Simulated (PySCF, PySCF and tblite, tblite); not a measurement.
# C2H10N2SSi2: a scan of pyramidal angle, part 3 of 3

PySCF and tblite. Atoms count from 0.

## 11. Shieldings, coordinate held at -2.1: PBE0/pcSseg-1

The job: settings as JSON, then the geometry in Å.

```
{"job": {"kind": "nmr", "xc": "PBE0", "basis": "pcSseg-1", "every": 1, "pop": false}, "charge": 0, "multiplicity": 1}
C      1.657936     0.037608     1.997167
S      1.078828     1.634228     1.351546
Si    -0.242893     0.907810    -0.207926
N     -0.581697     2.375603    -1.035849
N      0.437891    -0.288716    -1.238011
C     -0.351875    -1.512236    -1.168846
Si    -1.654522    -0.911557     0.117403
H      2.451183     0.248450     2.707169
H      0.839624    -0.474865     2.495327
H      2.040884    -0.566131     1.180280
H     -1.268417     2.399948    -1.769401
H     -0.530190     3.250234    -0.542335
H      1.271592    -0.291499    -1.802404
H      0.255811    -2.364846    -0.848755
H     -0.762852    -1.764331    -2.152318
H     -1.659758    -1.764999     1.312007
H     -3.010764    -0.903596    -0.439869
```

The program printed:

```text
coarse grid: 15368 points
cycle   1  E = -1168.1980817175  dE =  6.896e-01  |g| = 5.535e-01  |ddm| = 3.795e+00
cycle   2  E = -1168.1442849977  dE =  5.380e-02  |g| = 7.432e-01  |ddm| = 1.255e+00
cycle   3  E = -1168.2676531756  dE = -1.234e-01  |g| = 8.216e-02  |ddm| = 8.148e-01
cycle   4  E = -1168.2691386379  dE = -1.485e-03  |g| = 3.417e-02  |ddm| = 1.313e-01
cycle   5  E = -1168.2693904156  dE = -2.518e-04  |g| = 9.366e-03  |ddm| = 4.013e-02
cycle   6  E = -1168.2694078434  dE = -1.743e-05  |g| = 3.335e-03  |ddm| = 1.095e-02
cycle   7  E = -1168.2694100814  dE = -2.238e-06  |g| = 7.100e-04  |ddm| = 3.804e-03
final grid: 133720 points
cycle   8  E = -1168.3054505844  dE = -2.331e-05  |g| = 9.990e-03  |ddm| = 2.680e-02
cycle   9  E = -1168.3054281308  dE =  2.245e-05  |g| = 1.389e-02  |ddm| = 2.130e-02
cycle  10  E = -1168.3054737541  dE = -4.562e-05  |g| = 1.020e-03  |ddm| = 1.344e-02
cycle  11  E = -1168.3054739641  dE = -2.099e-07  |g| = 3.378e-04  |ddm| = 1.205e-03
cycle  12  E = -1168.3054739879  dE = -2.384e-08  |g| = 5.799e-05  |ddm| = 3.116e-04
cycle  13  E = -1168.3054739886  dE = -6.971e-10  |g| = 2.410e-05  |ddm| = 7.904e-05
converged SCF energy = -1168.3054739886

GIAO shielding tensors (ppm)
atom      isotropic    diamagn.    paramagn.     s11        s22        s33       span
  0 C      174.162     251.836     -77.673    164.674    167.737    190.076     25.402
  1 S      630.914    1059.132    -428.218    559.799    588.755    744.187    184.388
  2 Si     346.190     878.722    -532.531    315.869    353.741    368.962     53.092
  3 N      226.249     317.292     -91.043    198.723    220.084    259.942     61.219
  4 N      196.513     326.418    -129.905    144.546    163.034    281.960    137.414
  5 C      159.051     248.527     -89.477    132.776    153.740    190.636     57.859
  6 Si     397.303     881.202    -483.899    320.282    391.143    480.482    160.200
  7 H       29.687      29.095       0.591     23.881     26.718     38.460     14.579
  8 H       29.664      31.390      -1.726     24.252     27.862     36.878     12.627
  9 H       29.617      32.093      -2.476     24.139     28.767     35.944     11.805
 10 H       30.678      30.406       0.273     23.526     26.637     41.873     18.347
 11 H       30.600      30.198       0.402     22.837     28.431     40.531     17.694
 12 H       30.321      33.788      -3.467     21.626     27.233     42.105     20.479
 13 H       28.867      30.469      -1.602     24.356     26.696     35.548     11.193
 14 H       28.758      29.350      -0.593     23.699     26.164     36.410     12.711
 15 H       27.124      30.179      -3.054     24.317     25.355     31.701      7.384
 16 H       27.370      29.988      -2.618     24.382     24.983     32.746      8.363
```

Run time: 30 s. Hardware: 1 thread of Intel Xeon Platinum 8375C at 2.90GHz, shared host; peak memory 0.99 GiB.

Key values: HOMO -6.50 eV, LUMO 0.12 eV; dipole 1.53 D.

## 12. Shieldings, coordinate held at 2.4: PBE0/pcSseg-1

The job: settings as JSON, then the geometry in Å.

```
{"job": {"kind": "nmr", "xc": "PBE0", "basis": "pcSseg-1", "every": 1, "pop": false}, "charge": 0, "multiplicity": 1}
C      1.665085     0.051023     2.005222
S      1.083513     1.644191     1.354330
Si    -0.233766     0.903866    -0.198834
N     -0.584609     2.364357    -1.036923
N      0.474633    -0.308839    -1.191233
C     -0.357187    -1.506013    -1.180249
Si    -1.653116    -0.911392     0.114637
H      2.461496     0.264682     2.710767
H      0.848001    -0.457867     2.508903
H      2.041801    -0.556306     1.188169
H     -1.274703     2.378858    -1.767793
H     -0.541003     3.243304    -0.550047
H      1.287902    -0.300514    -1.784906
H      0.221613    -2.389850    -0.894225
H     -0.773451    -1.704416    -2.173941
H     -1.647940    -1.773311     1.302458
H     -3.011452    -0.901581    -0.437594
```

The program printed:

```text
coarse grid: 15368 points
cycle   1  E = -1168.1979910684  dE =  6.915e-01  |g| = 5.530e-01  |ddm| = 3.796e+00
cycle   2  E = -1168.1449115798  dE =  5.308e-02  |g| = 7.409e-01  |ddm| = 1.246e+00
cycle   3  E = -1168.2674753270  dE = -1.226e-01  |g| = 8.132e-02  |ddm| = 8.045e-01
cycle   4  E = -1168.2689242022  dE = -1.449e-03  |g| = 3.403e-02  |ddm| = 1.296e-01
cycle   5  E = -1168.2691733892  dE = -2.492e-04  |g| = 9.345e-03  |ddm| = 3.991e-02
cycle   6  E = -1168.2691907374  dE = -1.735e-05  |g| = 3.321e-03  |ddm| = 1.095e-02
cycle   7  E = -1168.2691929624  dE = -2.225e-06  |g| = 7.038e-04  |ddm| = 3.833e-03
final grid: 133720 points
cycle   8  E = -1168.3053735988  dE = -2.358e-05  |g| = 1.005e-02  |ddm| = 2.767e-02
cycle   9  E = -1168.3053509942  dE =  2.260e-05  |g| = 1.396e-02  |ddm| = 2.136e-02
cycle  10  E = -1168.3053970309  dE = -4.604e-05  |g| = 1.017e-03  |ddm| = 1.344e-02
cycle  11  E = -1168.3053972392  dE = -2.083e-07  |g| = 3.412e-04  |ddm| = 1.208e-03
cycle  12  E = -1168.3053972635  dE = -2.432e-08  |g| = 5.892e-05  |ddm| = 3.150e-04
cycle  13  E = -1168.3053972642  dE = -7.144e-10  |g| = 2.449e-05  |ddm| = 7.999e-05
converged SCF energy = -1168.3053972642

GIAO shielding tensors (ppm)
atom      isotropic    diamagn.    paramagn.     s11        s22        s33       span
  0 C      173.845     251.803     -77.958    163.941    167.869    189.727     25.786
  1 S      633.284    1059.112    -425.828    563.029    592.411    744.413    181.383
  2 Si     345.739     878.729    -532.990    315.554    353.552    368.112     52.557
  3 N      226.481     317.317     -90.836    199.473    219.962    260.009     60.537
  4 N      197.134     326.271    -129.137    144.987    162.754    283.660    138.674
  5 C      158.981     248.424     -89.443    132.880    153.234    190.830     57.950
  6 Si     397.679     881.194    -483.514    320.939    392.378    479.721    158.782
  7 H       29.688      29.082       0.607     23.873     26.718     38.474     14.601
  8 H       29.670      31.371      -1.701     24.252     27.825     36.932     12.680
  9 H       29.551      32.017      -2.467     24.036     28.831     35.785     11.748
 10 H       30.707      30.455       0.252     23.545     26.679     41.896     18.351
 11 H       30.565      30.173       0.392     22.827     28.382     40.487     17.660
 12 H       30.375      33.738      -3.362     21.614     27.277     42.235     20.621
 13 H       28.844      30.329      -1.486     24.322     26.612     35.596     11.274
 14 H       28.767      29.434      -0.666     23.737     26.195     36.369     12.632
 15 H       27.125      30.183      -3.058     24.322     25.369     31.684      7.363
 16 H       27.389      29.977      -2.588     24.387     24.980     32.799      8.412
```

Run time: 32 s. Hardware: 1 thread of Intel Xeon Platinum 8375C at 2.90GHz, shared host; peak memory 0.88 GiB.

Key values: HOMO -6.50 eV, LUMO 0.13 eV; dipole 1.61 D.

## 13. Shieldings, coordinate held at 6.6: PBE0/pcSseg-1

The job: settings as JSON, then the geometry in Å.

```
{"job": {"kind": "nmr", "xc": "PBE0", "basis": "pcSseg-1", "every": 1, "pop": false}, "charge": 0, "multiplicity": 1}
C      1.663431     0.051773     2.006472
S      1.081908     1.644664     1.355501
Si    -0.232351     0.901402    -0.197744
N     -0.581904     2.360062    -1.040719
N      0.496821    -0.322430    -1.161960
C     -0.354114    -1.506603    -1.178191
Si    -1.650570    -0.914312     0.117516
H      2.459480     0.265369     2.712212
H      0.846358    -0.456976     2.510068
H      2.039172    -0.553538     1.187720
H     -1.276318     2.376497    -1.767487
H     -0.538561     3.237676    -0.551045
H      1.277265    -0.289914    -1.797626
H      0.214123    -2.401803    -0.907833
H     -0.771963    -1.681208    -2.175706
H     -1.654261    -1.773552     1.307067
H     -3.006100    -0.906540    -0.441576
```

The program printed:

```text
coarse grid: 15368 points
cycle   1  E = -1168.1978805820  dE =  6.920e-01  |g| = 5.523e-01  |ddm| = 3.797e+00
cycle   2  E = -1168.1454715125  dE =  5.241e-02  |g| = 7.385e-01  |ddm| = 1.243e+00
cycle   3  E = -1168.2672551736  dE = -1.218e-01  |g| = 8.080e-02  |ddm| = 7.992e-01
cycle   4  E = -1168.2686800180  dE = -1.425e-03  |g| = 3.397e-02  |ddm| = 1.287e-01
cycle   5  E = -1168.2689280084  dE = -2.480e-04  |g| = 9.312e-03  |ddm| = 3.992e-02
cycle   6  E = -1168.2689452266  dE = -1.722e-05  |g| = 3.316e-03  |ddm| = 1.096e-02
cycle   7  E = -1168.2689474519  dE = -2.225e-06  |g| = 7.006e-04  |ddm| = 3.870e-03
final grid: 133720 points
cycle   8  E = -1168.3051915781  dE = -2.415e-05  |g| = 1.008e-02  |ddm| = 2.853e-02
cycle   9  E = -1168.3051688640  dE =  2.271e-05  |g| = 1.401e-02  |ddm| = 2.145e-02
cycle  10  E = -1168.3052151696  dE = -4.631e-05  |g| = 1.016e-03  |ddm| = 1.347e-02
cycle  11  E = -1168.3052153773  dE = -2.077e-07  |g| = 3.439e-04  |ddm| = 1.219e-03
cycle  12  E = -1168.3052154020  dE = -2.471e-08  |g| = 5.988e-05  |ddm| = 3.185e-04
cycle  13  E = -1168.3052154028  dE = -7.344e-10  |g| = 2.474e-05  |ddm| = 8.157e-05
converged SCF energy = -1168.3052154028

GIAO shielding tensors (ppm)
atom      isotropic    diamagn.    paramagn.     s11        s22        s33       span
  0 C      173.637     251.791     -78.154    163.490    167.914    189.508     26.018
  1 S      633.513    1059.118    -425.605    563.693    594.046    742.801    179.108
  2 Si     344.746     878.763    -534.017    314.310    352.955    366.973     52.663
  3 N      226.957     317.340     -90.383    200.299    220.373    260.198     59.899
  4 N      197.526     326.069    -128.543    146.159    162.307    284.111    137.951
  5 C      158.914     248.405     -89.492    133.099    152.818    190.824     57.725
  6 Si     397.780     881.163    -483.383    321.499    391.794    480.047    158.549
  7 H       29.691      29.085       0.606     23.869     26.723     38.482     14.613
  8 H       29.683      31.377      -1.694     24.270     27.819     36.960     12.690
  9 H       29.485      31.945      -2.460     23.952     28.842     35.661     11.709
 10 H       30.719      30.475       0.244     23.554     26.661     41.943     18.388
 11 H       30.550      30.162       0.388     22.796     28.424     40.430     17.634
 12 H       30.411      33.675      -3.263     21.622     27.326     42.287     20.665
 13 H       28.822      30.239      -1.418     24.253     26.590     35.622     11.369
 14 H       28.779      29.502      -0.724     23.803     26.209     36.324     12.521
 15 H       27.115      30.155      -3.040     24.294     25.352     31.698      7.404
 16 H       27.401      29.974      -2.573     24.405     25.005     32.793      8.388
```

Wall time 30 s (1 thread of Intel Xeon Platinum 8375C at 2.90GHz, shared host); peak memory 0.84 GiB.

In short: HOMO -6.50 eV, LUMO 0.13 eV; dipole 1.69 D.

## 14. The scan in numbers

The job: settings as JSON, then the geometry in Å.

```
{"job": {"smiles": "CS[Si]1(N)NC[SiH2]1", "charge": 0, "mult": 1, "motion": "pyramidal angle", "what": "nitrogen in a small ring", "atoms": [4], "drives": [{"terms": [["t", [12, 2, 5, 4], 0.3333333333333333], ["t", [2, 5, 12, 4], 0.3333333333333333], ["t", [5, 12, 2, 4], 0.3333333333333333]], "values": [-1.3, -1, -0.7, -0.35, 0, 0.35, 0.7, 1, 1.3], "scaled": true}], "study": "scan", "seed": 745, "jobs": [{"kind": "nmr", "xc": "PBE0", "basis": "pcSseg-1", "every": 1}], "xc": "PBE0", "basis": "pcSseg-1", "kind": "scan"}, "charge": 0, "multiplicity": 1}
C      1.658488     0.049930     2.005875
S      1.078061     1.644017     1.357164
Si    -0.233521     0.901313    -0.198711
N     -0.580891     2.359968    -1.042741
N      0.495574    -0.323427    -1.161966
C     -0.353737    -1.508717    -1.175197
Si    -1.650781    -0.915034     0.119201
H      2.454759     0.261538     2.711992
H      0.840522    -0.458705     2.508296
H      2.034283    -0.555910     1.187413
H     -1.279067     2.377795    -1.766021
H     -0.532467     3.238019    -0.554322
H      1.274993    -0.291689    -1.798932
H      0.215366    -2.401917    -0.900002
H     -0.769642    -1.687869    -2.172713
H     -1.652606    -1.771947     1.310560
H     -3.006332    -0.905335    -0.439804
```

The program printed:

```text
coordinate    xTB      DFT (kcal/mol)
    -8.30    0.279    0.157
    -6.40    0.209    0.066
    -4.40    0.177    0.141
    -2.10    0.110    0.038
     0.10    0.060    0.000
     2.40    0.036    0.087
     4.60    0.010    0.158
     6.60    0.000    0.193
     8.50    0.008    0.251
```

Shieldings (ppm) of atoms that vary much, hydrogens weighed ten times:

```csv
coordinate (°),DFT energy (kcal/mol),S1,H9,Si2,H12,N4
-8.3,0.16,627,29.67,345.1,30.24,196.0
-6.4,0.07,628,29.65,345.3,30.28,196.2
-4.4,0.14,631,29.65,346.0,30.29,196.4
-2.1,0.04,631,29.62,346.2,30.32,196.5
0.1,0.00,631,29.59,345.9,30.34,196.9
2.4,0.09,633,29.55,345.7,30.38,197.1
4.6,0.16,634,29.52,345.2,30.40,197.4
6.6,0.19,634,29.48,344.7,30.41,197.5
8.5,0.25,633,29.46,344.1,30.42,197.8
```

## 15. Results

The summary covers parts 1 to 3.

| quantity | value |
| --- | --- |
| energy range along the scan | DFT 0.25, xTB 0.28 kcal/mol |
| range of σ(S1) | 627 to 634 ppm |

In words: The DFT energy changes by 0.25 kcal/mol over the points computed, against kT of 0.59 kcal/mol at 298 K.
